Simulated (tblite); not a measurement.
# CH3BrZn (SMILES [CH3][Zn][Br]): GFN1-xTB

Aim: the electronic atomisation energy of CH3BrZn at GFN1-xTB, from 5 runs. Input form: a Python script.

Program for the calculation: tblite 0.8.0.

20 further runs of the same task are left out: 20 set aside as unsound or not needed.

**1. Starting point**

CH3BrZn has 6 atoms, charge 0, and is taken as a singlet. SMILES: `[CH3][Zn][Br]`. The shape was relaxed beforehand at GFN1-xTB.

Bond lengths: C1–Zn2 2.006 Å, Zn2–Br3 2.295 Å, C1–H4 1.090 Å, C1–H5 1.090 Å, C1–H6 1.090 Å. Angles: C1–Zn2–Br3 180.0°, Zn2–C1–H4 111.1°, Zn2–C1–H5 111.1°, Zn2–C1–H6 111.1°, H4–C1–H5 107.8°, H4–C1–H6 107.8°, H5–C1–H6 107.8°.

**2. Vibrational wavenumbers at GFN1-xTB**

Input file molecule.xyz:

```xyz
6

C     -0.546116     0.479732    -0.450642
Zn     0.735102    -0.645640     0.606211
Br     2.200513    -1.932979     1.815645
H     -1.380424    -0.116986    -0.818745
H     -0.053492     0.931069    -1.311588
H     -0.955583     1.284804     0.159119
```

Input file script.py:

```python
"""GFN1-xTB harmonic vibrations"""
import json
import numpy as np
from tblite.interface import Calculator
from tblite.interface import symbols_to_numbers
from ase.data import atomic_masses

symbols = list(map(str, np.loadtxt("molecule.xyz", skiprows=2, usecols=0, dtype=str, ndmin=1)))
numbers = np.array(symbols_to_numbers(symbols))
positions = np.loadtxt("molecule.xyz", skiprows=2, usecols=(1, 2, 3), ndmin=2) / 0.52917721

tb = Calculator("GFN1-xTB", numbers, positions, charge=0, uhf=0)
tb.set("verbosity", 0)
tb.set("accuracy", 0.01)
wfn = tb.singlepoint()
h = 0.005  # bohr
n = positions.size
H, D = np.zeros((n, n)), np.zeros((n, 3))
for a in range(n):
    g, d = [], []
    for sign in (1, -1):
        x = positions.ravel().copy()
        x[a] += sign * h
        tb.update(x.reshape(-1, 3))
        y = tb.singlepoint()
        g.append(y.get('gradient').ravel())
        d.append(y.get('dipole'))
    H[a], D[a] = (g[0] - g[1]) / (2 * h), (d[0] - d[1]) / (2 * h)
mass = np.repeat(atomic_masses[numbers], 3)
H = (H + H.T) / 2 / np.sqrt(np.outer(mass, mass))
# project out translations and rotations
com = positions - atomic_masses[numbers] @ positions / atomic_masses[numbers].sum()
T = [np.tile(v, len(numbers)) for v in np.eye(3)] + [np.cross(com, v).ravel() for v in np.eye(3)]
U, sv, _ = np.linalg.svd((np.array(T) * np.sqrt(mass)).T)
Q = U[:, (sv > 1e-3 * sv.max()).sum():]
w, V = np.linalg.eigh(Q.T @ H @ Q)
freq = np.sign(w) * np.sqrt(np.abs(w)) * 5140.487
inten = (((Q @ V).T / np.sqrt(mass)) @ D) ** 2
inten = inten.sum(axis=1) * 974.88
print(f"E = {wfn.get('energy'):.8f} Eh, max gradient {np.abs(wfn.get('gradient')).max():.2e} Eh/bohr")
print("mode   frequency/cm^-1   IR/(km/mol)")
for i, (v, s) in enumerate(zip(freq, inten), 1):
    print(f"{i:4d} {v:14.2f} {s:14.3f}")
zpe = freq[freq > 0].sum() / 2 / 219474.63
print(f"imaginary modes: {(freq < -10).sum()}, zero-point energy {zpe:.6f} Eh = {zpe * 627.5095:.4f} kcal/mol")
out = {k: np.asarray(wfn.get(k)).tolist() for k in ("energy", "gradient", "charges", "dipole", "orbital-energies", "orbital-occupations")}
out.update(symbols=symbols, positions=(positions * 0.529177210903).tolist(), frequencies=freq.tolist(), intensities=inten.tolist(), zpe=zpe)
json.dump(out, open("results.json", "w"))
```

The run is started by

```
$ python script.py
```

Standard output:

```text
E = -8.43002335 Eh, max gradient 2.36e-05 Eh/bohr
mode   frequency/cm^-1   IR/(km/mol)
   1          51.88          4.178
   2          51.94          4.181
   3         277.26          8.012
   4         462.02         72.686
   5         585.16        101.987
   6         585.25        101.971
   7        1219.98          0.428
   8        1459.10          5.069
   9        1459.15          5.072
  10        3008.70         21.499
  11        3052.39         21.238
  12        3052.48         21.236
imaginary modes: 0, zero-point energy 0.034777 Eh = 21.8229 kcal/mol
```

Run time: 0.64 s. Hardware: 1 thread of Intel Xeon at 2.50GHz (Skylake/Cascade Lake), shared host.

**3. The Br atom: a single-point energy at GFN1-xTB**

Input file xtb_job.py:

```python
"""GFN1-xTB single point"""
import json
import numpy as np
from tblite.interface import Calculator

symbols = ["Br"]
numbers = np.array([35])
positions = np.array([  # bohr
    [0.000000, 0.000000, 0.000000],
])

calculator = Calculator("GFN1-xTB", numbers, positions, charge=0, uhf=1)
calculator.set("verbosity", 0)
calculator.set("accuracy", 0.1)
calculator.add("spin-polarization", 1.0)
result = calculator.singlepoint()

print(f"total energy: {result.get('energy') * 2625.4996:.8f} kJ/mol")
eps = np.atleast_2d(result.get("orbital-energies")) * 27.211386
occ = np.atleast_2d(result.get("orbital-occupations"))
filled = occ.sum(axis=0) if eps.shape[0] == 1 else occ[0]
homo = np.nonzero(filled > 0.5)[0].max()
print(f"HOMO {eps[0, homo]:.4f} eV")
if homo + 1 < eps.shape[1]:
    print(f"LUMO {eps[0, homo + 1]:.4f} eV, gap {eps[0, homo + 1] - eps[0, homo]:.4f} eV")
mu = result.get("dipole") * 2.541746
print(f"|mu|: {np.linalg.norm(mu):.4f} D, components " + " ".join(f"{c:.4f}" for c in mu))
q = result.get("charges")
print("Charges:", " ".join(f"{s}{i + 1}={c:+.4f}" for i, (s, c) in enumerate(zip(symbols, q))))
out = {k: np.asarray(result.get(k)).tolist() for k in ("energy", "gradient", "charges", "dipole", "orbital-energies", "orbital-occupations")}
out.update(symbols=symbols, positions=(positions * 0.529177210903).tolist())
json.dump(out, open("results.json", "w"))
```

Run the same way, it converges to -3.82488 Eh (log not shown).

**4. The C atom: a single-point energy at GFN1-xTB**

Input file start.xyz:

```xyz
1

C      0.000000     0.000000     0.000000
```

Input file calc.py:

```python
import json
import numpy as np
from tblite.interface import Calculator
from tblite.interface import symbols_to_numbers

symbols = list(map(str, np.loadtxt("start.xyz", skiprows=2, usecols=0, dtype=str, ndmin=1)))
numbers = np.array(symbols_to_numbers(symbols))
positions = np.loadtxt("start.xyz", skiprows=2, usecols=(1, 2, 3), ndmin=2) / 0.529177210903

xtb = Calculator("GFN1-xTB", numbers, positions, charge=0, uhf=2)
xtb.set("verbosity", 0)
xtb.set("accuracy", 0.1)
xtb.add("spin-polarization", 1.0)
wfn = xtb.singlepoint()

print(f"total energy: {wfn.get('energy') * 627.5095:.8f} kcal/mol")
eps = np.atleast_2d(wfn.get("orbital-energies")) * 27.211386
occ = np.atleast_2d(wfn.get("orbital-occupations"))
filled = occ.sum(axis=0) if eps.shape[0] == 1 else occ[0]
homo = np.nonzero(filled > 0.5)[0].max()
print(f"HOMO {eps[0, homo]:.4f} eV")
if homo + 1 < eps.shape[1]:
    print(f"LUMO {eps[0, homo + 1]:.4f} eV, gap {eps[0, homo + 1] - eps[0, homo]:.4f} eV")
mu = wfn.get("dipole") * 2.541746
print(f"dipole: {np.linalg.norm(mu):.4f} D, components " + " ".join(f"{c:.4f}" for c in mu))
q = wfn.get("charges")
print("Charges:", " ".join(f"{s}{i + 1}={c:+.4f}" for i, (s, c) in enumerate(zip(symbols, q))))
out = {k: np.asarray(wfn.get(k)).tolist() for k in ("energy", "gradient", "charges", "dipole", "orbital-energies", "orbital-occupations")}
out.update(symbols=symbols, positions=(positions * 0.529177210903).tolist())
json.dump(out, open("results.json", "w"))
```

Run the same way, it converges to -1.78467 Eh (log not shown).

**5. The H atom: the energy at GFN1-xTB**

Input file job.py:

```python
import json
import numpy as np
from tblite.interface import Calculator

symbols = ["H"]
numbers = np.array([1])
positions = np.array([  # bohr
    [0.000000, 0.000000, 0.000000],
])

tb = Calculator("GFN1-xTB", numbers, positions, charge=0, uhf=1)
tb.set("accuracy", 0.1)
tb.add("spin-polarization", 1.0)
result = tb.singlepoint()

print(f"E(total): {result.get('energy') * 2625.4996:.8f} kJ/mol")
eps = np.atleast_2d(result.get("orbital-energies")) * 27.211386
occ = np.atleast_2d(result.get("orbital-occupations"))
filled = occ.sum(axis=0) if eps.shape[0] == 1 else occ[0]
homo = np.nonzero(filled > 0.5)[0].max()
print(f"HOMO {eps[0, homo]:.4f} eV")
if homo + 1 < eps.shape[1]:
    print(f"LUMO {eps[0, homo + 1]:.4f} eV, gap {eps[0, homo + 1] - eps[0, homo]:.4f} eV")
mu = result.get("dipole") * 2.541746
print(f"|mu|: {np.linalg.norm(mu):.4f} D, components " + " ".join(f"{c:.4f}" for c in mu))
q = result.get("charges")
print("Charges:", " ".join(f"{s}{i + 1}={c:+.4f}" for i, (s, c) in enumerate(zip(symbols, q))))
out = {k: np.asarray(result.get(k)).tolist() for k in ("energy", "gradient", "charges", "dipole", "orbital-energies", "orbital-occupations")}
out.update(symbols=symbols, positions=(positions * 0.529177210903).tolist())
json.dump(out, open("results.json", "w"))
```

Run the same way, it converges to -0.43724 Eh (log not shown).

**6. The Zn atom: a single-point energy at GFN1-xTB**

Input file start.xyz:

```xyz
1
start geometry
Zn     0.000000     0.000000     0.000000
```

Input file job.py:

```python
import json
import numpy as np
from tblite.interface import Calculator
from tblite.interface import symbols_to_numbers

symbols = list(map(str, np.loadtxt("start.xyz", skiprows=2, usecols=0, dtype=str, ndmin=1)))
numbers = np.array(symbols_to_numbers(symbols))
positions = np.loadtxt("start.xyz", skiprows=2, usecols=(1, 2, 3), ndmin=2) / 0.52917721

calculator = Calculator("GFN1-xTB", numbers, positions, charge=0, uhf=0)
calculator.set("verbosity", 0)
calculator.set("accuracy", 0.1)
res = calculator.singlepoint()

print(f"Total energy: {res.get('energy') * 2625.4996:.8f} kJ/mol")
eps = np.atleast_2d(res.get("orbital-energies")) * 27.211386
occ = np.atleast_2d(res.get("orbital-occupations"))
filled = occ.sum(axis=0) if eps.shape[0] == 1 else occ[0]
homo = np.nonzero(filled > 0.5)[0].max()
print(f"HOMO {eps[0, homo]:.4f} eV")
if homo + 1 < eps.shape[1]:
    print(f"LUMO {eps[0, homo + 1]:.4f} eV, gap {eps[0, homo + 1] - eps[0, homo]:.4f} eV")
mu = res.get("dipole") * 2.541746
print(f"dipole: {np.linalg.norm(mu):.4f} D, components " + " ".join(f"{c:.4f}" for c in mu))
q = res.get("charges")
print("Charges:", " ".join(f"{s}{i + 1}={c:+.4f}" for i, (s, c) in enumerate(zip(symbols, q))))
out = {k: np.asarray(res.get(k)).tolist() for k in ("energy", "gradient", "charges", "dipole", "orbital-energies", "orbital-occupations")}
out.update(symbols=symbols, positions=(positions * 0.529177210903).tolist())
json.dump(out, open("results.json", "w"))
```

Run the same way, it converges to -0.82785 Eh (log not shown).

**7. Outcome**

At GFN1-xTB:

```
                                      quantity        value
                        molecule: total energy  -8.43002 Eh
                       molecule: dipole moment       2.32 D
                         molecule: HOMO energy    -10.81 eV
                         molecule: LUMO energy     -6.13 eV
                       molecule: HOMO–LUMO gap      4.68 eV
            molecule: largest force on an atom   0.002 eV/Å
          molecule: lowest harmonic wavenumber      52 cm⁻¹
         molecule: highest harmonic wavenumber    3052 cm⁻¹
                   molecule: zero-point energy  91.3 kJ/mol
                         Br atom: total energy  -3.82488 Eh
                        Br atom: dipole moment       0.00 D
Br atom: HOMO energy (as the program lists it)    -13.19 eV
Br atom: LUMO energy (as the program lists it)     -3.67 eV
             Br atom: largest force on an atom   0.000 eV/Å
                          C atom: total energy  -1.78467 Eh
                         C atom: dipole moment       0.00 D
 C atom: HOMO energy (as the program lists it)    -11.29 eV
              C atom: largest force on an atom   0.000 eV/Å
                          H atom: total energy  -0.43724 Eh
                         H atom: dipole moment       0.00 D
 H atom: HOMO energy (as the program lists it)    -12.87 eV
              H atom: largest force on an atom   0.000 eV/Å
                         Zn atom: total energy  -0.82785 Eh
                        Zn atom: dipole moment       0.00 D
                          Zn atom: HOMO energy    -11.26 eV
                          Zn atom: LUMO energy     -4.67 eV
                 electronic atomisation energy    18.528 eV
```

What this shows: Taking the molecule apart into free atoms costs 18.53 eV (1788 kJ/mol), before zero-point energy and without spin-orbit coupling. Tight-binding and semi-empirical models aren't fitted to free atoms, so this value can be far from the true one. All 12 modes (molecule) are real, so the shape is a minimum at this level.
